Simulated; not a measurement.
# Ionising uranium step by step, U²³⁺ to U⁴⁵⁺

One table from this session's results is given with a row withheld; the runs are named, their logs left out.

Method: Dirac Kohn-Sham, LB94 model potential, spin-unpolarised, spherical densities, finite nucleus; open shells fill j = l - 1/2 first. Code: a radial shooting solver on a logarithmic mesh, Libxc functionals.

**Starting point**

| Quantity | Value |
| --- | --- |
| element | uranium (Z = 92) |
| charges | 23 to 45 |
| first configuration | [Xe] 4f14 5d1 |
| last configuration | [Kr] 4d10 4f1 |

LB94 adds a gradient term to the LDA potential that gives it a −1/r tail. It is a model potential with no energy functional, so Etot and Exc are not given.

The first run:

The run's settings:

```text
Z 92
configuration [Xe] 4f14 5d1
relativity Dirac
functional lda,pw
model_potential LB94
spin unpolarised
j_filling energy
nucleus finite rms 5.8571 fm
c 137.035999084
```

Among the steps run: U²³⁺, [Xe] 4f14 5d1.

One of the session's tables, all rows but one given; the rest of the session is left out.

From the orbitals of this run (lengths in bohr):

| level | <r> | outermost maximum (interpolated) | 90 % within | nodes |
| --- | --- | --- | --- | --- |
| 4d5/2 | 0.3591 | 0.332 | 0.530 | 1 |
| 4f5/2 | ? | ? | ? | ? |
| 4f7/2 | 0.3499 | 0.285 | 0.539 | 0 |
| 5s1/2 | 0.6359 | 0.618 | 0.891 | 4 |
| 5p1/2 | 0.6528 | 0.632 | 0.920 | 3 |
| 5p3/2 | 0.7130 | 0.694 | 1.00 | 3 |
| 5d3/2 | 0.7549 | 0.729 | 1.07 | 2 |
| 5d5/2 | 0.7715 | 0.747 | 1.09 | 2 |

Estimate the missing values for 4f5/2.

The run gave: <r>: 0.3449; outermost maximum (interpolated): 0.280; 90 % within: 0.532; nodes: 0. In the column «<r>» it is the lowest.

Limits of these values: Spin polarisation and multiplet splitting are left out.

Timing: 23 timed runs behind this took 0.23 to 0.31 s of wall time each (median 0.26 s), on one thread (processor not recorded).
